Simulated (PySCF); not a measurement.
# C8H7BrO2: NMR shieldings, spin-spin couplings, relativistic core levels

What do calculations give for the NMR shieldings, spin-spin couplings, relativistic core levels of C8H7BrO2 (`COC(=O)c1ccc(Br)cc1`)?

Programs: PySCF 2.14.0, with routines of our own; each step states its level. All values are computed. Atoms count from 0.

### 1 The system as given

18 atoms, charge 0, multiplicity 1; geometry from: GFN2-xTB.

### 2 Relaxing the molecule at PBE0-D3(BJ)/def2-SVP

Job settings and geometry (Å):

```
{"job": {"xc": "PBE0", "basis": "def2-SVP", "d3": "d3bj", "grid": 1, "maxiter": 30, "shake": 0.01, "kind": "geom"}, "charge": 0, "multiplicity": 1}
C      3.446480    -0.554560     0.201730
O      2.024610    -0.442670     0.438530
C      1.270060     0.044340    -0.574800
O      1.788320     0.394340    -1.627710
C     -0.157550     0.101810    -0.240210
C     -1.039400     0.600820    -1.195470
C     -2.378850     0.670930    -0.928030
C     -2.838720     0.264110     0.304870
Br    -4.716710     0.364910     0.704800
C     -1.996230    -0.230920     1.291610
C     -0.650190    -0.306330     1.017400
H      3.844010     0.458690    -0.015910
H      3.593520    -1.177540    -0.660480
H      3.849520    -0.930810     1.112160
H     -0.643160     0.899830    -2.146020
H     -3.076880     1.062980    -1.662360
H     -2.379310    -0.533010     2.236110
H      0.032950    -0.674960     1.758030
```

Started as:

```bash
OMP_NUM_THREADS=1 python heavy_run.py task.json out
```

One launch serves the whole session: the jobs run in the order shown.

Standard output:

```text
step   0  E = -3032.23147024  max force = 0.042909
step   1  E = -3032.23661103  max force = 0.017143
step   2  E = -3032.23637032  max force = 0.011002
step   3  E = -3032.23746756  max force = 0.007270
step   4  E = -3032.23764254  max force = 0.004486
step   5  E = -3032.23775241  max force = 0.004198
step   6  E = -3032.23789364  max force = 0.000898
step   7  E = -3032.23794543  max force = 0.002184
step   8  E = -3032.23794606  max force = 0.001559
step   9  E = -3032.23800108  max force = 0.000516
step  10  E = -3032.23800295  max force = 0.000587
step  11  E = -3032.23800707  max force = 0.000305
optimisation converged
```

Wall time 4.8 min (1 thread of Arm Neoverse V2, shared host); peak memory 1.1 GiB.

The steps of the relaxation: (the energy doesn't fall at every step)

```
step  energy from step 0 (eV)  largest force component (eV/Å)
   0                   0.0000                          2.2065
   1                  -0.1399                          0.8815
   2                  -0.1333                          0.5657
   3                  -0.1632                          0.3738
   4                  -0.1680                          0.2307
   5                  -0.1709                          0.2159
   6                  -0.1748                          0.0462
   7                  -0.1762                          0.1123
   8                  -0.1762                          0.0802
   9                  -0.1777                          0.0265
  10                  -0.1778                          0.0302
  11                  -0.1779                          0.0157
```

Close pairs (by a distance rule), those that changed most:

```
  bond  before (Å)  after (Å)  change (Å)
C7–Br8       1.923      1.884      -0.039
C0–H13       1.064      1.096      +0.032
 C0–O1       1.446      1.416      -0.030
C9–H16       1.063      1.091      +0.028
C0–H12       1.074      1.100      +0.026
 C5–C6       1.368      1.389      +0.022
C5–H14       1.072      1.092      +0.020
 C2–O3       1.225      1.206      -0.019
```

The next job starts from the end point, and lists it.

```
                         at the end point                value
rotational constants (GHz, main isotopes)  3.442, 0.285, 0.264
                        dipole moment (D)                 1.88
```

### 3 NMR shieldings: PBE/pcJ-1 Br:dyall-v2z, spin–orbit

Job settings and geometry (Å):

```
{"job": {"kind": "hnmr", "xc": "PBE", "basis": {"default": "pcJ-1", "Br": "dyall-v2z"}, "rel": "so"}, "charge": 0, "multiplicity": 1}
C      3.433658    -0.524014     0.076779
O      2.053737    -0.422468     0.377126
C      1.274073     0.031930    -0.609928
O      1.696352     0.345085    -1.694791
C     -0.157735     0.101851    -0.216992
C     -1.076146     0.540680    -1.175467
C     -2.428374     0.626938    -0.868230
C     -2.857561     0.270572     0.411264
Br    -4.689285     0.384643     0.836615
C     -1.954855    -0.168377     1.380405
C     -0.603905    -0.252046     1.060316
H      3.857365     0.464804    -0.153775
H      3.598301    -1.180119    -0.790461
H      3.913342    -0.943281     0.968656
H     -0.705418     0.811857    -2.166075
H     -3.149704     0.967705    -1.612499
H     -2.310435    -0.440883     2.375234
H      0.116733    -0.593356     1.804609
```

With the program's defaults for keys left out, this is: PBE/pcJ-1 Br:dyall-v2z GIAO NMR shielding, X2C with spin-orbit coupling, screened-nuclear two-electron part, Gaussian nuclei, gas phase.

Standard output:

```text
spin-free SCF
coarse grid: 76440 points
cycle   1  E = -3064.9873111330  dE =  1.541e+00  |g| = 1.068e+00  |ddm| = 4.363e+00
cycle   2  E = -3064.0874752688  dE =  8.998e-01  |g| = 2.311e+00  |ddm| = 3.365e+00
cycle   3  E = -3065.1079521469  dE = -1.020e+00  |g| = 6.282e-01  |ddm| = 2.915e+00
cycle   4  E = -3065.1792672994  dE = -7.132e-02  |g| = 2.318e-01  |ddm| = 6.194e-01
cycle   5  E = -3065.1874127608  dE = -8.145e-03  |g| = 8.269e-02  |ddm| = 2.021e-01
cycle   6  E = -3065.1887421793  dE = -1.329e-03  |g| = 3.099e-02  |ddm| = 9.781e-02
cycle   7  E = -3065.1889720319  dE = -2.299e-04  |g| = 1.286e-02  |ddm| = 4.413e-02
cycle   8  E = -3065.1890078954  dE = -3.586e-05  |g| = 3.498e-03  |ddm| = 1.320e-02
cycle   9  E = -3065.1890106975  dE = -2.802e-06  |g| = 1.968e-03  |ddm| = 5.845e-03
final grid: 162760 points
cycle  10  E = -3065.1892843744  dE =  4.396e-06  |g| = 4.645e-03  |ddm| = 6.759e-03
cycle  11  E = -3065.1892489200  dE =  3.545e-05  |g| = 1.209e-02  |ddm| = 1.594e-02
cycle  12  E = -3065.1892894275  dE = -4.051e-05  |g| = 1.295e-03  |ddm| = 1.213e-02
cycle  13  E = -3065.1892897099  dE = -2.824e-07  |g| = 3.905e-04  |ddm| = 1.486e-03
cycle  14  E = -3065.1892897309  dE = -2.101e-08  |g| = 2.612e-04  |ddm| = 5.288e-04
cycle  15  E = -3065.1892897434  dE = -1.252e-08  |g| = 6.425e-05  |ddm| = 2.199e-04
cycle  16  E = -3065.1892897443  dE = -8.627e-10  |g| = 1.264e-05  |ddm| = 6.178e-05
converged SCF energy = -3065.1892897443
two-component SCF
cycle   1  E = -3065.1223750639  dE = -3.065e+03  |FDS-SDF| = 2.196e+01
cycle   2  E = -3065.2675515217  dE = -1.452e-01  |FDS-SDF| = 7.931e-03
cycle   3  E = -3065.2675512543  dE =  2.674e-07  |FDS-SDF| = 2.890e-03
cycle   4  E = -3065.2675503417  dE =  9.126e-07  |FDS-SDF| = 2.693e-03
cycle   5  E = -3065.2675514616  dE = -1.120e-06  |FDS-SDF| = 1.275e-03
cycle   6  E = -3065.2675518626  dE = -4.010e-07  |FDS-SDF| = 1.329e-04
cycle   7  E = -3065.2675518663  dE = -3.693e-09  |FDS-SDF| = 5.653e-05
converged, E = -3065.2675518663

Field gradients (au) and densities at the nuclei (bohr^-3)
atom        Vxx        Vyy        Vzz        centre      nuclear mean
  0 C     -0.2212    -0.2295     0.4507        126.053        126.051
  1 O     -0.5308    -1.1266     1.6574        311.556        311.546
  2 C      0.0404     0.2727    -0.3131        126.233        126.231
  3 O      0.6585     0.8253    -1.4838        311.816        311.805
  4 C     -0.0288    -0.1692     0.1980        126.153        126.151
  5 C     -0.1537    -0.1649     0.3186        126.191        126.189
  6 C     -0.0843    -0.1476     0.2319        126.173        126.170
  7 C      0.0945     0.2489    -0.3434        126.229        126.227
  8 Br    -3.5835    -4.3888     7.9723      40852.180      40792.247
  9 C     -0.0850    -0.1438     0.2288        126.172        126.170
 10 C     -0.1504    -0.1543     0.3047        126.184        126.182
 11 H     -0.1223    -0.1521     0.2745          0.482          0.482
 12 H     -0.1221    -0.1525     0.2746          0.482          0.482
 13 H     -0.1294    -0.1534     0.2828          0.485          0.485
 14 H     -0.1386    -0.1520     0.2906          0.475          0.475
 15 H     -0.1359    -0.1599     0.2958          0.478          0.478
 16 H     -0.1359    -0.1601     0.2960          0.478          0.478
 17 H     -0.1392    -0.1552     0.2945          0.478          0.478
without picture change
  8 Br                           8.2397                     66306.895

Core orbital energies (eV)
atom   shell        mean    spread
  8 Br 1s       -13301.144   0.000
  8 Br 2s        -1730.387   0.000
  8 Br 3s         -237.060   0.000
  8 Br 4s          -20.506   0.000
  8 Br 2p1/2     -1557.841   0.000
  8 Br 2p3/2     -1510.828   0.082
  8 Br 3p1/2      -177.161   0.000
  8 Br 3p3/2      -170.353   0.258
  8 Br 3d3/2       -66.551   0.263
  8 Br 3d5/2       -65.491   0.355

vertical triplet (scalar unrestricted SCF): 3.621 eV

Shielding tensors (ppm)
atom      isotropic    diamagn.    paramagn.     s11        s22        s33       span
  0 C       127.97      239.65     -111.68      97.40     112.06     174.45      77.05
  1 O       145.16      400.23     -255.07     -36.01     227.27     244.22     280.23
  2 C        14.57      251.86     -237.29     -75.00      54.91      63.81     138.81
  3 O       -74.37      403.35     -477.72    -340.05    -212.43     329.38     669.43
  4 C        47.96      252.76     -204.80     -43.12      31.15     155.86     198.98
  5 C        43.89      250.62     -206.73     -60.20      24.76     167.11     227.31
  6 C        43.05      249.66     -206.61     -55.87      40.99     144.03     199.90
  7 C        42.71      251.39     -208.67     -58.71      51.87     134.98     193.69
  8 Br     2194.94     2987.48     -792.54    1781.12    1785.85    3017.86    1236.74
  9 C        43.66      250.03     -206.37     -55.52      42.21     144.30     199.82
 10 C        45.93      251.59     -205.66     -52.33      25.01     165.10     217.43
 11 H        27.39       26.91        0.47      23.64      25.02      33.51       9.87
 12 H        27.28       26.96        0.33      23.54      25.06      33.25       9.71
 13 H        27.61       27.07        0.54      23.69      26.33      32.81       9.11
 14 H        23.21       31.40       -8.20      18.96      23.13      27.52       8.55
 15 H        23.62       29.24       -5.62      18.69      23.09      29.09      10.40
 16 H        23.70       29.63       -5.94      18.77      23.08      29.25      10.48
 17 H        23.46       32.17       -8.71      18.75      23.17      28.46       9.71
```

Wall time 3.8 min (1 thread of Arm Neoverse V2, shared host); peak memory 2.4 GiB.

In short:

```
                       quantity       value
energy from spin-orbit coupling  -0.0783 Eh
```

### 4 Spin-spin couplings: PBE/pcJ-1 Br:dyall-v2z, spin–orbit

Settings changed since step 3:

```diff
@@ -1,2 +1,2 @@
-{"job": {"kind": "hnmr", "xc": "PBE", "basis": {"default": "pcJ-1", "Br": "dyall-v2z"}, "rel": "so"}, "charge": 0, "multiplicity": 1}
+{"job": {"kind": "hj", "xc": "PBE", "basis": {"default": "pcJ-1", "Br": "dyall-v2z"}, "rel": "so", "atoms": [8]}, "charge": 0, "multiplicity": 1}
 C      3.433658    -0.524014     0.076779
```

Level: PBE/pcJ-1 Br:dyall-v2z indirect spin-spin coupling, X2C with spin-orbit coupling, screened-nuclear two-electron part, Gaussian nuclei, gas phase.

Standard output:

```text
spin-free SCF
coarse grid: 76440 points
cycle   1  E = -3064.9873111330  dE =  1.541e+00  |g| = 1.068e+00  |ddm| = 4.363e+00
cycle   2  E = -3064.0874752688  dE =  8.998e-01  |g| = 2.311e+00  |ddm| = 3.365e+00
cycle   3  E = -3065.1079521469  dE = -1.020e+00  |g| = 6.282e-01  |ddm| = 2.915e+00
cycle   4  E = -3065.1792672994  dE = -7.132e-02  |g| = 2.318e-01  |ddm| = 6.194e-01
cycle   5  E = -3065.1874127608  dE = -8.145e-03  |g| = 8.269e-02  |ddm| = 2.021e-01
cycle   6  E = -3065.1887421793  dE = -1.329e-03  |g| = 3.099e-02  |ddm| = 9.781e-02
cycle   7  E = -3065.1889720319  dE = -2.299e-04  |g| = 1.286e-02  |ddm| = 4.413e-02
cycle   8  E = -3065.1890078954  dE = -3.586e-05  |g| = 3.498e-03  |ddm| = 1.320e-02
cycle   9  E = -3065.1890106975  dE = -2.802e-06  |g| = 1.968e-03  |ddm| = 5.845e-03
final grid: 162760 points
cycle  10  E = -3065.1892843744  dE =  4.396e-06  |g| = 4.645e-03  |ddm| = 6.759e-03
cycle  11  E = -3065.1892489200  dE =  3.545e-05  |g| = 1.209e-02  |ddm| = 1.594e-02
cycle  12  E = -3065.1892894275  dE = -4.051e-05  |g| = 1.295e-03  |ddm| = 1.213e-02
cycle  13  E = -3065.1892897099  dE = -2.824e-07  |g| = 3.905e-04  |ddm| = 1.486e-03
cycle  14  E = -3065.1892897309  dE = -2.101e-08  |g| = 2.612e-04  |ddm| = 5.288e-04
cycle  15  E = -3065.1892897434  dE = -1.252e-08  |g| = 6.425e-05  |ddm| = 2.199e-04
cycle  16  E = -3065.1892897443  dE = -8.627e-10  |g| = 1.264e-05  |ddm| = 6.178e-05
converged SCF energy = -3065.1892897443
two-component SCF
cycle   1  E = -3065.1223750639  dE = -3.065e+03  |FDS-SDF| = 2.196e+01
cycle   2  E = -3065.2675515217  dE = -1.452e-01  |FDS-SDF| = 7.931e-03
cycle   3  E = -3065.2675512543  dE =  2.674e-07  |FDS-SDF| = 2.890e-03
cycle   4  E = -3065.2675503417  dE =  9.126e-07  |FDS-SDF| = 2.693e-03
cycle   5  E = -3065.2675514616  dE = -1.120e-06  |FDS-SDF| = 1.275e-03
cycle   6  E = -3065.2675518626  dE = -4.010e-07  |FDS-SDF| = 1.329e-04
cycle   7  E = -3065.2675518663  dE = -3.693e-09  |FDS-SDF| = 5.653e-05
converged, E = -3065.2675518663

Indirect spin-spin couplings
  i        j     bonds      J/Hz   K/1e19 T2/J   anisotropy/Hz
  8  79Br   0  13C    7        0.06        0.08        -0.2
  8  79Br   1  17O    6       -0.21        0.51         1.0
  8  79Br   2  13C    5        0.79        1.04         2.1
  8  79Br   3  17O    6       -0.99        2.42         2.1
  8  79Br   4  13C    4        0.69        0.90        10.5
  8  79Br   5  13C    3        3.61        4.75        18.3
  8  79Br   6  13C    2        0.75        0.99        51.8
  8  79Br   7  13C    1     -182.86     -240.76       129.4
  8  79Br   9  13C    2        0.59        0.77        52.2
  8  79Br  10  13C    3        3.25        4.29        18.6
  8  79Br  11   1H    8        0.07        0.02         0.5
  8  79Br  12   1H    8        0.07        0.02         0.5
  8  79Br  13   1H    8        0.12        0.04         0.2
  8  79Br  14   1H    4        2.11        0.70         5.7
  8  79Br  15   1H    3        5.26        1.74        16.8
  8  79Br  16   1H    3        5.14        1.70        16.8
  8  79Br  17   1H    4        2.10        0.69         5.4
```

Run time: 2.4 min. Hardware: 1 thread of Arm Neoverse V2, shared host; peak memory 2.2 GiB.

Key values:

```
                       quantity       value
energy from spin-orbit coupling  -0.0783 Eh
```

### 5 Relativistic core levels: PBE/pcJ-1 Br:dyall-v2z, spin–orbit

Settings changed since step 4:

```diff
@@ -1,2 +1,2 @@
-{"job": {"kind": "hj", "xc": "PBE", "basis": {"default": "pcJ-1", "Br": "dyall-v2z"}, "rel": "so", "atoms": [8]}, "charge": 0, "multiplicity": 1}
+{"job": {"kind": "hxps", "xc": "PBE", "basis": {"default": "pcJ-1", "Br": "dyall-v2z"}, "rel": "so", "holes": [[8, "3d"]]}, "charge": 0, "multiplicity": 1}
 C      3.433658    -0.524014     0.076779
```

Level: PBE/pcJ-1 Br:dyall-v2z core ionisation, delta-SCF with one localised hole, X2C with spin-orbit coupling, screened-nuclear two-electron part, Gaussian nuclei, gas phase.

Standard output:

```text
spin-free SCF
coarse grid: 76440 points
cycle   1  E = -3064.9873111330  dE =  1.541e+00  |g| = 1.068e+00  |ddm| = 4.363e+00
cycle   2  E = -3064.0874752688  dE =  8.998e-01  |g| = 2.311e+00  |ddm| = 3.365e+00
cycle   3  E = -3065.1079521469  dE = -1.020e+00  |g| = 6.282e-01  |ddm| = 2.915e+00
cycle   4  E = -3065.1792672994  dE = -7.132e-02  |g| = 2.318e-01  |ddm| = 6.194e-01
cycle   5  E = -3065.1874127608  dE = -8.145e-03  |g| = 8.269e-02  |ddm| = 2.021e-01
cycle   6  E = -3065.1887421793  dE = -1.329e-03  |g| = 3.099e-02  |ddm| = 9.781e-02
cycle   7  E = -3065.1889720319  dE = -2.299e-04  |g| = 1.286e-02  |ddm| = 4.413e-02
cycle   8  E = -3065.1890078954  dE = -3.586e-05  |g| = 3.498e-03  |ddm| = 1.320e-02
cycle   9  E = -3065.1890106975  dE = -2.802e-06  |g| = 1.968e-03  |ddm| = 5.845e-03
final grid: 162760 points
cycle  10  E = -3065.1892843744  dE =  4.396e-06  |g| = 4.645e-03  |ddm| = 6.759e-03
cycle  11  E = -3065.1892489200  dE =  3.545e-05  |g| = 1.209e-02  |ddm| = 1.594e-02
cycle  12  E = -3065.1892894275  dE = -4.051e-05  |g| = 1.295e-03  |ddm| = 1.213e-02
cycle  13  E = -3065.1892897099  dE = -2.824e-07  |g| = 3.905e-04  |ddm| = 1.486e-03
cycle  14  E = -3065.1892897309  dE = -2.101e-08  |g| = 2.612e-04  |ddm| = 5.288e-04
cycle  15  E = -3065.1892897434  dE = -1.252e-08  |g| = 6.425e-05  |ddm| = 2.199e-04
cycle  16  E = -3065.1892897443  dE = -8.627e-10  |g| = 1.264e-05  |ddm| = 6.178e-05
converged SCF energy = -3065.1892897443
two-component SCF
cycle   1  E = -3065.1223750639  dE = -3.065e+03  |FDS-SDF| = 2.196e+01
cycle   2  E = -3065.2675515217  dE = -1.452e-01  |FDS-SDF| = 7.931e-03
cycle   3  E = -3065.2675512543  dE =  2.674e-07  |FDS-SDF| = 2.890e-03
cycle   4  E = -3065.2675503417  dE =  9.126e-07  |FDS-SDF| = 2.693e-03
cycle   5  E = -3065.2675514616  dE = -1.120e-06  |FDS-SDF| = 1.275e-03
cycle   6  E = -3065.2675518626  dE = -4.010e-07  |FDS-SDF| = 1.329e-04
cycle   7  E = -3065.2675518663  dE = -3.693e-09  |FDS-SDF| = 5.653e-05
converged, E = -3065.2675518663

Field gradients (au) and densities at the nuclei (bohr^-3)
atom        Vxx        Vyy        Vzz        centre      nuclear mean
  0 C     -0.2212    -0.2295     0.4507        126.053        126.051
  1 O     -0.5308    -1.1266     1.6574        311.556        311.546
  2 C      0.0404     0.2727    -0.3131        126.233        126.231
  3 O      0.6585     0.8253    -1.4838        311.816        311.805
  4 C     -0.0288    -0.1692     0.1980        126.153        126.151
  5 C     -0.1537    -0.1649     0.3186        126.191        126.189
  6 C     -0.0843    -0.1476     0.2319        126.173        126.170
  7 C      0.0945     0.2489    -0.3434        126.229        126.227
  8 Br    -3.5835    -4.3888     7.9723      40852.180      40792.247
  9 C     -0.0850    -0.1438     0.2288        126.172        126.170
 10 C     -0.1504    -0.1543     0.3047        126.184        126.182
 11 H     -0.1223    -0.1521     0.2745          0.482          0.482
 12 H     -0.1221    -0.1525     0.2746          0.482          0.482
 13 H     -0.1294    -0.1534     0.2828          0.485          0.485
 14 H     -0.1386    -0.1520     0.2906          0.475          0.475
 15 H     -0.1359    -0.1599     0.2958          0.478          0.478
 16 H     -0.1359    -0.1601     0.2960          0.478          0.478
 17 H     -0.1392    -0.1552     0.2945          0.478          0.478
without picture change
  8 Br                           8.2397                     66306.895

Core orbital energies (eV)
atom   shell        mean    spread
  8 Br 1s       -13301.144   0.000
  8 Br 2s        -1730.387   0.000
  8 Br 3s         -237.060   0.000
  8 Br 4s          -20.506   0.000
  8 Br 2p1/2     -1557.841   0.000
  8 Br 2p3/2     -1510.828   0.082
  8 Br 3p1/2      -177.161   0.000
  8 Br 3p3/2      -170.353   0.258
  8 Br 3d3/2       -66.551   0.263
  8 Br 3d5/2       -65.491   0.355

hole in 3d5/2 of atom 8
cycle   1  E = -3062.0990560662  dE = -3.062e+03  |FDS-SDF| = 2.214e+00
cycle   2  E = -3061.5918321016  dE =  5.072e-01  |FDS-SDF| = 2.970e+00
cycle   3  E = -3062.2843610947  dE = -6.925e-01  |FDS-SDF| = 8.120e-01
cycle   4  E = -3062.4328195701  dE = -1.485e-01  |FDS-SDF| = 3.936e-01
cycle   5  E = -3062.4692322289  dE = -3.641e-02  |FDS-SDF| = 1.504e-01
cycle   6  E = -3062.4747526659  dE = -5.520e-03  |FDS-SDF| = 3.422e-02
cycle   7  E = -3062.4749463625  dE = -1.937e-04  |FDS-SDF| = 2.122e-02
cycle   8  E = -3062.4750384008  dE = -9.204e-05  |FDS-SDF| = 8.695e-03
cycle   9  E = -3062.4750530899  dE = -1.469e-05  |FDS-SDF| = 3.179e-03
cycle  10  E = -3062.4750551024  dE = -2.013e-06  |FDS-SDF| = 8.508e-04
cycle  11  E = -3062.4750552359  dE = -1.335e-07  |FDS-SDF| = 2.991e-04
cycle  12  E = -3062.4750552524  dE = -1.655e-08  |FDS-SDF| = 1.286e-04
converged, E = -3062.4750552524

Core binding energies (eV)
atom   line    delta-SCF   -orbital   splitting
  8 Br 3d5/2      75.927      65.49      1.06
```

It took 2.5 min on 1 thread of Arm Neoverse V2, shared host; peak memory 2.4 GiB.

From this job:

```
                       quantity       value
energy from spin-orbit coupling  -0.0783 Eh
```

### 6 Results

```
                                                                    quantity                                                                                                         value
                                        rotational constants (main isotopes)                                                                                          3.44, 0.29, 0.26 GHz
energy from spin-orbit coupling (step 3, PBE/pcJ-1 Br:dyall-v2z, spin–orbit)                                                                                                    -0.0783 Eh
                     shieldings (step 3, PBE/pcJ-1 Br:dyall-v2z, spin–orbit)  C0 128.0, O1 145.2, C2 14.6, O3 -74.4, C4 48.0, C5 43.9, C6 43.0, C7 42.7, Br8 2194.9, C9 43.7, C10 45.9 ppm
energy from spin-orbit coupling (step 4, PBE/pcJ-1 Br:dyall-v2z, spin–orbit)                                                                                                    -0.0783 Eh
       largest reduced coupling (step 4, PBE/pcJ-1 Br:dyall-v2z, spin–orbit)                                                                     Br8–C7: J = -182.9 Hz, K = -241·10¹⁹ T²/J
       Br8 3d5/2 binding energy (step 5, PBE/pcJ-1 Br:dyall-v2z, spin–orbit)                                                                                        75.9 eV, 3d3/2 77.0 eV
energy from spin-orbit coupling (step 5, PBE/pcJ-1 Br:dyall-v2z, spin–orbit)                                                                                                    -0.0783 Eh
```

In words: Relaxing lowered the energy by 0.178 eV in 11 steps; the close pair that moved most is C7–Br8, from 1.923 to 1.884 Å. No frequency check was run at this level, so the end point may be a saddle. In step 3, Br8 has the widest tensor, 1237 ppm.
